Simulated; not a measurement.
# SnGe2: how the settings move a single-point run

Question: which choices in the input matter for SnGe2? The cell is built on a prototype (ordering on diamond) and needn't be the phase found in nature.

Computed with an electronic-structure code (reference: DFT, HSE06, plane waves, PAW, unless a step's input says otherwise).

1 further run of the same task is left out (it didn't finish).

**1. Starting point**

The structure is trigonal, space group P-3m1 (No. 164). Conventional cell: a = 4.242 Å, b = 4.242 Å, c = 10.358 Å, α = 90.00°, β = 90.00°, γ = 120.00°. Around Ge (site symmetry 3m) lie 1 Ge at 2.45 Å and 3 Sn at 2.62 Å. Around Ge (site symmetry 3m) lie 3 Ge at 2.56 Å and 1 Sn at 2.66 Å. Sn (site symmetry 3m) has 4 Ge at 2.62 to 2.66 Å as nearest neighbours.

Structure file:

```cif
data_structure
_symmetry_space_group_name_H-M 'P-3m1'
_symmetry_Int_Tables_number 164
_cell_length_a 4.2417
_cell_length_b 4.2417
_cell_length_c 10.3577
_cell_angle_alpha 90.000
_cell_angle_beta 90.000
_cell_angle_gamma 120.000
_cell_volume 161.39
loop_
_atom_site_label
_atom_site_type_symbol
_atom_site_symmetry_multiplicity
_atom_site_Wyckoff_symbol
_atom_site_fract_x
_atom_site_fract_y
_atom_site_fract_z
_atom_site_occupancy
Ge1 Ge 2 c 0.00000 0.00000 0.88186 1
Ge2 Ge 2 d 0.66667 0.33333 0.53552 1
Sn1 Sn 2 d 0.33333 0.66667 0.20802 1
```

**2. The reference run**

Input file input.yaml:

```yaml
crystal:
  lattice:
    - [4.2416974267, 0.0, 0.0]
    - [-2.1208487133, 3.6734177267, 0.0]
    - [0.0, 0.0, 10.3577214391]
  atoms:
    - { symbol: Ge, position: [0.0, 0.0, 0.88185896] }
    - { symbol: Ge, position: [0.6666666667, 0.3333333333, 0.5355174596] }
    - { symbol: Sn, position: [0.3333333333, 0.6666666667, 0.2080188601] }
    - { symbol: Sn, position: [0.6666666667, 0.3333333333, 0.7919811399] }
    - { symbol: Ge, position: [0.3333333333, 0.6666666667, 0.4644825404] }
    - { symbol: Ge, position: [0.0, 0.0, 0.11814104] }
kpoints:
  mp_grid: { grid: [6, 6, 2] }
hamiltonian:
  xc: hse06
scf:
  occupations: { method: fermi_dirac, width: 0.02 }
  n_extra_bands: 5
output:
  forces: true
  stress: true
  eigenvalues: true
```

Run with:

```sh
> dft run input.yaml --threads 4 --pin off --max-ram 4608MiB --backend cpu --events-out ev --progress --plain --runs-dir out
```

Standard output, shortened:

```text
Warning: output.stress: scf.convergence.dr2_threshold = 1e-7 eV (the SCF's general default) is looser than the 6e-10 eV advised for a printed stress (1e-10 eV for each atom of the cell: 6). What an SCF threshold leaves in a stress goes as its square root, and in the free energy as the [...]
Warning: output.stress: scf.exx.energy_threshold = 1e-6 eV is looser than the 6e-8 eV advised for a stress under a hybrid functional (1e-8 eV for each atom of the cell: 6). Every SCF of the exchange loop can meet its threshold on dr2 while the loop round them stops early: no threshold on [...]
Warning: RAYON_NUM_THREADS=4 ignored (pool sized by the plan → 4); use --threads N
scf.n_extra_bands = 5 over 42 filled bands (N_el = 84.0): the run solves 47 bands
[...]
Pseudopotentials: kind: paw
Pseudopotential: Ge, paw, valence charge 14, recommended cutoff 420 eV (normal), Ge.paw
Pseudopotential: Sn, paw, valence charge 14, recommended cutoff 420 eV (normal), Sn.paw
Functional definition: HSE06
[...]
Crystal: 6 atoms, lattice volume = 161.389 Å³
Basis set: ecut = 420 eV, 3185 PW (Γ), exchange–correlation on 60×60×144 points (8 copies of the dense FFT grid, shifted against one another)
Bands: 47, of which v1, the nominal top of the filled ones, is band 42 counted from 1 (41 counted from 0)
Symmetry: 12 space group operations
Space group: P-3m1 (ITA 164), of the structure as read, at distance tolerance 5.4e-5 Å
k-points: 14 of 72
[...]
SCF iter   1: F=—  HF=-29227.986986 eV  |F-HF|=—  |Δ(HF+E_count)|=         —  Δρ=1.57e-3  dr2=1.55e-2  ethr=1.77e-3  ⟨swp⟩=6.6  Hψ=2481  notcnv=0
[...]
Frozen-core exchange: fock
[...]
SCF 2 stopped early in 8 iterations: F = -29239.761702 eV  dr2 = 4.63e-6
[...]
hybrid outer 1: dexx = +3.378e-2 eV, tail = 1.81e-4 eV
[...]
Frozen-core exchange: fock
[...]
hybrid outer 2: dexx = +4.335e-6 eV, tail = 8.59e-8 eV, Δε = 5.76e-3 eV (about 1.83e-4 eV left of the loop's levels), ΔF = 2.88e-3 eV/Å (tail 9.60e-4)
[...]
Frozen-core exchange: fock
[...]
SCF iter   3: F=-29239.762591 eV  HF=-29239.762591 eV  |F-HF|=1.38e-10  |Δ(HF+E_count)|=   2.22e-9  Δρ=2.84e-7  dr2=1.85e-10  ethr=1.00e-12  ⟨swp⟩=4.5  Hψ=1543  notcnv=0
[...]
hybrid outer 3: dexx = +2.224e-9 eV, tail = 5.13e-10 eV, Δε = 7.79e-5 eV (about 9.00e-6 eV left of the loop's levels), ΔF = 1.20e-4 eV/Å (tail 7.29e-5)
hybrid SCF converged: 3 outer / 19 inner (+12 warm-up), last move |dexx| = 2.22e-9 eV, tail = 5.13e-10 eV
Stability not checked: this state was not tested for a lower state beside it, because the functional holds exact exchange (a hybrid, or Hartree-Fock), whose exchange loop this test does not read (fock_operator; see scf.lower_state_search)
Free energy (F): -29239.762591 eV
Frozen-core exchange: fock
[...]
E sigma→0 (E₀):  -29239.762529 eV
Entropy (-TS):   -0.000124 eV (-0.021 meV/atom)
Fermi energy:    7.870333 eV
[...]
--- Forces (eV/Å), atoms counted from 1 ---
  atom   1  Ge    -0.00000000    -0.00000000    -0.03174857
  atom   2  Ge    -0.00000000    -0.00000000     0.01362839
  atom   3  Sn    -0.00000000    -0.00000000     0.01021480
  atom   4  Sn     0.00000000     0.00000000    -0.01021480
  atom   5  Ge     0.00000000     0.00000000    -0.01362839
  atom   6  Ge     0.00000000     0.00000000     0.03174857
[...]
--- Stress (GPa, compression-positive) ---
        0.044087       0.000000       0.000000
        0.000000       0.044087      -0.000000
        0.000000      -0.000000       0.096559
  P = ⅓ Tr σ = 0.0616 GPa (0.616 kbar)
--- Band table (eV; the first three rows and the last of 14) ---
[...]
```

It took 1.8 min on 4 threads of Arm Neoverse N1, shared host; peak memory 3.3 GiB.

**3. Variant: xc pbesol, accuracy low**

Changes to input.yaml since step 2:

```diff
@@ -15,3 +15,3 @@
 hamiltonian:
-  xc: hse06
+  xc: pbesol
 scf:
@@ -23 +23,2 @@
   eigenvalues: true
+accuracy: low
```

Run with:

```sh
> dft run input.yaml --threads 4 --pin off --max-ram 4608MiB --backend cpu --events-out ev --progress --plain --runs-dir out
```

Standard output, shortened:

```text
Warning: RAYON_NUM_THREADS=4 ignored (pool sized by the plan → 4); use --threads N
scf.n_extra_bands = 5 over 42 filled bands (N_el = 84.0): the run solves 47 bands
[...]
[... 3 set-up lines as earlier in the session ...]
Functional definition: PBEsol
[...]
Crystal: 6 atoms, lattice volume = 161.389 Å³
Basis set: ecut = 420 eV, 3185 PW (Γ), exchange–correlation on 60×60×144 points (8 copies of the dense FFT grid, shifted against one another)
Bands: 47, of which v1, the nominal top of the filled ones, is band 42 counted from 1 (41 counted from 0)
[... 2 set-up lines as earlier in the session ...]
k-points: 14 of 72
[...]
SCF iter   7: F=-28913.151004 eV  HF=-28913.151004 eV  |F-HF|=4.42e-8  |Δ(HF+E_count)|=   2.67e-7  Δρ=5.17e-6  dr2=4.84e-8  ethr=1.19e-10  ⟨swp⟩=9.4  Hψ=2869  notcnv=0
[...]
SCF converged after 7 iterations
Free energy (F): -28913.151004 eV
[...]
E sigma→0 (E₀):  -28913.150087 eV
Entropy (-TS):   -0.001834 eV (-0.306 meV/atom)
Fermi energy:    7.799137 eV
[...]
--- Forces (eV/Å), atoms counted from 1 ---
  atom   1  Ge    -0.00000000    -0.00000000    -0.01334353
  atom   2  Ge    -0.00000000    -0.00000000    -0.07861618
  atom   3  Sn    -0.00000000    -0.00000000     0.01986291
  atom   4  Sn     0.00000000     0.00000000    -0.01986291
  atom   5  Ge     0.00000000     0.00000000     0.07861618
  atom   6  Ge     0.00000000     0.00000000     0.01334353
[...]
--- Stress (GPa, compression-positive) ---
       -0.299659       0.000000       0.000000
       -0.000000      -0.299659      -0.000000
        0.000000      -0.000000      -0.079520
  P = ⅓ Tr σ = -0.2263 GPa (-2.263 kbar)
--- Band table (eV; the first three rows and the last of 14) ---
[...]
```

Wall time 4.1 s (4 threads of Arm Neoverse N1, shared host); peak memory 0.61 GiB.

After a change of functional the difference of the totals has no physical meaning; the largest force goes from 0.03 to 0.08 eV/Å. Cost: 7 SCF cycles against 31, 4.1 s against 1.8 min.

**4. Changing settings: q_mesh [1, 1, 1]**

Changes to input.yaml since step 2:

```diff
@@ -19,2 +19,3 @@
   n_extra_bands: 5
+  exx: { q_mesh: [1, 1, 1] }
 output:
```

Run with:

```sh
> dft run input.yaml --threads 4 --pin off --max-ram 4608MiB --backend cpu --events-out ev --progress --plain --runs-dir out
```

Standard output, shortened:

```text
Warning: scf.exx.q_mesh [1, 1, 1] is not taken up, since a mesh coarser than the k-mesh can give wrong forces and states. The exchange is summed over the k-mesh [6, 6, 2], as with the key left out
Warning: output.stress: scf.convergence.dr2_threshold = 1e-7 eV (the SCF's general default) is looser than the 6e-10 eV advised for a printed stress (1e-10 eV for each atom of the cell: 6). What an SCF threshold leaves in a stress goes as its square root, and in the free energy as the [...]
Warning: output.stress: scf.exx.energy_threshold = 1e-6 eV is looser than the 6e-8 eV advised for a stress under a hybrid functional (1e-8 eV for each atom of the cell: 6). Every SCF of the exchange loop can meet its threshold on dr2 while the loop round them stops early: no threshold on [...]
Warning: RAYON_NUM_THREADS=4 ignored (pool sized by the plan → 4); use --threads N
scf.n_extra_bands = 5 over 42 filled bands (N_el = 84.0): the run solves 47 bands
[...]
[... 4 set-up lines as earlier in the session ...]
[...]
Crystal: 6 atoms, lattice volume = 161.389 Å³
[...]
SCF iter   3: F=-29239.762591 eV  HF=-29239.762591 eV  |F-HF|=1.38e-10  |Δ(HF+E_count)|=   2.22e-9  Δρ=2.84e-7  dr2=1.85e-10  ethr=1.00e-12  ⟨swp⟩=4.5  Hψ=1543  notcnv=0
[...]
hybrid outer 3: dexx = +2.224e-9 eV, tail = 5.13e-10 eV, Δε = 7.79e-5 eV (about 9.00e-6 eV left of the loop's levels), ΔF = 1.20e-4 eV/Å (tail 7.29e-5)
hybrid SCF converged: 3 outer / 19 inner (+12 warm-up), last move |dexx| = 2.22e-9 eV, tail = 5.13e-10 eV
Stability not checked: this state was not tested for a lower state beside it, because the functional holds exact exchange (a hybrid, or Hartree-Fock), whose exchange loop this test does not read (fock_operator; see scf.lower_state_search)
Free energy (F): -29239.762591 eV
Frozen-core exchange: fock
[...]
E sigma→0 (E₀):  -29239.762529 eV
Entropy (-TS):   -0.000124 eV (-0.021 meV/atom)
Fermi energy:    7.870333 eV
[...]
--- Forces (eV/Å), atoms counted from 1 ---
  atom   1  Ge    -0.00000000    -0.00000000    -0.03174857
  atom   2  Ge    -0.00000000    -0.00000000     0.01362839
  atom   3  Sn    -0.00000000    -0.00000000     0.01021480
  atom   4  Sn     0.00000000     0.00000000    -0.01021480
  atom   5  Ge     0.00000000     0.00000000    -0.01362839
  atom   6  Ge     0.00000000     0.00000000     0.03174857
[...]
--- Stress (GPa, compression-positive) ---
        0.044087       0.000000       0.000000
        0.000000       0.044087      -0.000000
        0.000000      -0.000000       0.096559
  P = ⅓ Tr σ = 0.0616 GPa (0.616 kbar)
--- Band table (eV; the first three rows and the last of 14) ---
[...]
```

Run time: 1.9 min. Hardware: 4 threads of Arm Neoverse N1, shared host; peak memory 3.3 GiB.

The log says that the typed q mesh is not taken up, so this run repeats the reference.

**5. Changing settings: ecutwfc 250**

Changes to input.yaml since step 2:

```diff
@@ -23 +23,3 @@
   eigenvalues: true
+basis:
+  ecutwfc: 250
```

Run with:

```sh
> dft run input.yaml --threads 4 --pin off --max-ram 4608MiB --backend cpu --events-out ev --progress --plain --runs-dir out
```

Standard output, shortened:

```text
Warning: basis.ecutwfc = 250 eV is below the records' recommended 420 eV, and the density's cutoff is lower with it unless basis.ecutrho_ratio is high enough to keep the records' density cutoff: compare with a run at a higher cutoff
Warning: output.stress: scf.convergence.dr2_threshold = 1e-7 eV (the SCF's general default) is looser than the 6e-10 eV advised for a printed stress (1e-10 eV for each atom of the cell: 6). What an SCF threshold leaves in a stress goes as its square root, and in the free energy as the [...]
Warning: output.stress: scf.exx.energy_threshold = 1e-6 eV is looser than the 6e-8 eV advised for a stress under a hybrid functional (1e-8 eV for each atom of the cell: 6). Every SCF of the exchange loop can meet its threshold on dr2 while the loop round them stops early: no threshold on [...]
Warning: RAYON_NUM_THREADS=4 ignored (pool sized by the plan → 4); use --threads N
scf.n_extra_bands = 5 over 42 filled bands (N_el = 84.0): the run solves 47 bands
[...]
[... 4 set-up lines as earlier in the session ...]
[...]
Crystal: 6 atoms, lattice volume = 161.389 Å³
[...]
SCF iter   3: F=-29233.638582 eV  HF=-29233.638582 eV  |F-HF|=1.46e-11  |Δ(HF+E_count)|=   1.27e-9  Δρ=1.86e-7  dr2=4.24e-11  ethr=1.00e-12  ⟨swp⟩=4.3  Hψ=1520  notcnv=0
[...]
hybrid outer 3: dexx = +2.011e-9 eV, tail = 1.52e-10 eV, Δε = 1.23e-4 eV (about 6.76e-6 eV left of the loop's levels), ΔF = 7.05e-5 eV/Å (tail 3.08e-5)
hybrid SCF converged: 3 outer / 19 inner (+10 warm-up), last move |dexx| = 2.01e-9 eV, tail = 1.52e-10 eV
Stability not checked: this state was not tested for a lower state beside it, because the functional holds exact exchange (a hybrid, or Hartree-Fock), whose exchange loop this test does not read (fock_operator; see scf.lower_state_search)
Free energy (F): -29233.638582 eV
Frozen-core exchange: fock
[...]
E sigma→0 (E₀):  -29233.638523 eV
Entropy (-TS):   -0.000117 eV (-0.020 meV/atom)
Fermi energy:    7.847931 eV
[...]
--- Forces (eV/Å), atoms counted from 1 ---
  atom   1  Ge    -0.00000000    -0.00000000    -0.09950868
  atom   2  Ge    -0.00000000    -0.00000000    -0.02019067
  atom   3  Sn    -0.00000000    -0.00000000    -0.01427341
  atom   4  Sn     0.00000000     0.00000000     0.01427341
  atom   5  Ge     0.00000000     0.00000000     0.02019067
  atom   6  Ge     0.00000000     0.00000000     0.09950868
[...]
--- Stress (GPa, compression-positive) ---
       -0.940126       0.000000       0.000000
        0.000000      -0.940126      -0.000000
        0.000000      -0.000000      -0.589333
  P = ⅓ Tr σ = -0.8232 GPa (-8.232 kbar)
--- Band table (eV; the first three rows and the last of 14) ---
[...]
```

It took 56 s on 4 threads of Arm Neoverse N1, shared host; peak memory 1.6 GiB.

Changing the cutoff moves the energy by +1.02 eV/atom, and the pressure goes from 0.1 to -0.8 GPa and the largest force goes from 0.03 to 0.10 eV/Å. The lower cutoff gives the higher energy: the smaller basis describes the state less well. The log warns that the cutoff is under what these potentials recommend, so the shift is basis error. Cost: 29 SCF cycles against 31, 56 s against 1.8 min.

**6. Comparison**

| run | ending | energy change | pressure (GPa) | gap (eV) | force (eV/Å) | cycles | time |
| --- | --- | --- | --- | --- | --- | --- | --- |
| reference | converged | 0 | 0.1 | 0.00 | 0.03 | 31 | 1.8 min |
| 1: xc pbesol, accuracy low | converged | not comparable | -0.2 | 0.00 | 0.08 | 7 | 4.1 s |
| 2: q_mesh [1, 1, 1] | converged | - | 0.1 | 0.00 | 0.03 | 31 | 1.9 min |
| 3: ecutwfc 250 | converged | +1.02 eV/atom | -0.8 | 0.00 | 0.10 | 29 | 56 s |

Residual by cycle in the longest SCF loop of each run; runs are numbered as in the table. The quantity is the density residual dr2, in eV.

| cycle | reference | run 1 | run 2 | run 3 |
| --- | --- | --- | --- | --- |
| 1 | 0.0155 | 0.0327 | 0.0155 | 0.0594 |
| 2 | 0.00905 | 0.0113 | 0.00905 | 0.107 |
| 3 | 0.00117 | 0.00186 | 0.00117 | 0.458 |
| 4 | 4.3e-4 | 1.2e-4 | 4.3e-4 | 0.0746 |
| 5 | 1.5e-4 | 5.2e-6 | 1.5e-4 | 4.3e-4 |
| 6 | 2.4e-5 | 5.3e-7 | 2.4e-5 | 4.9e-5 |
| 7 | 4.5e-6 | 4.8e-8 | 4.5e-6 | 2.4e-6 |
| 8 | 1.5e-6 | - | 1.5e-6 | 2.5e-7 |
| 9 | 2.4e-7 | - | 2.4e-7 | 1.3e-8 |
| 10 | 1.6e-8 | - | 1.6e-8 | 4.4e-10 |
| 11 | 1.6e-9 | - | 1.6e-9 | - |
| 12 | 4.1e-10 | - | 4.1e-10 | - |

**Reading.** «ecutwfc 250» moves the energy by +1.02 eV/atom. Run 3 ran under the cutoff that the potentials recommend, as the log warns, so basis error is mixed into its values, and swamps them where the cutoff is far short. Of the variants the dearest is «q_mesh [1, 1, 1]» (1.9 min), the cheapest «xc pbesol, accuracy low» (4.1 s), on a shared host.
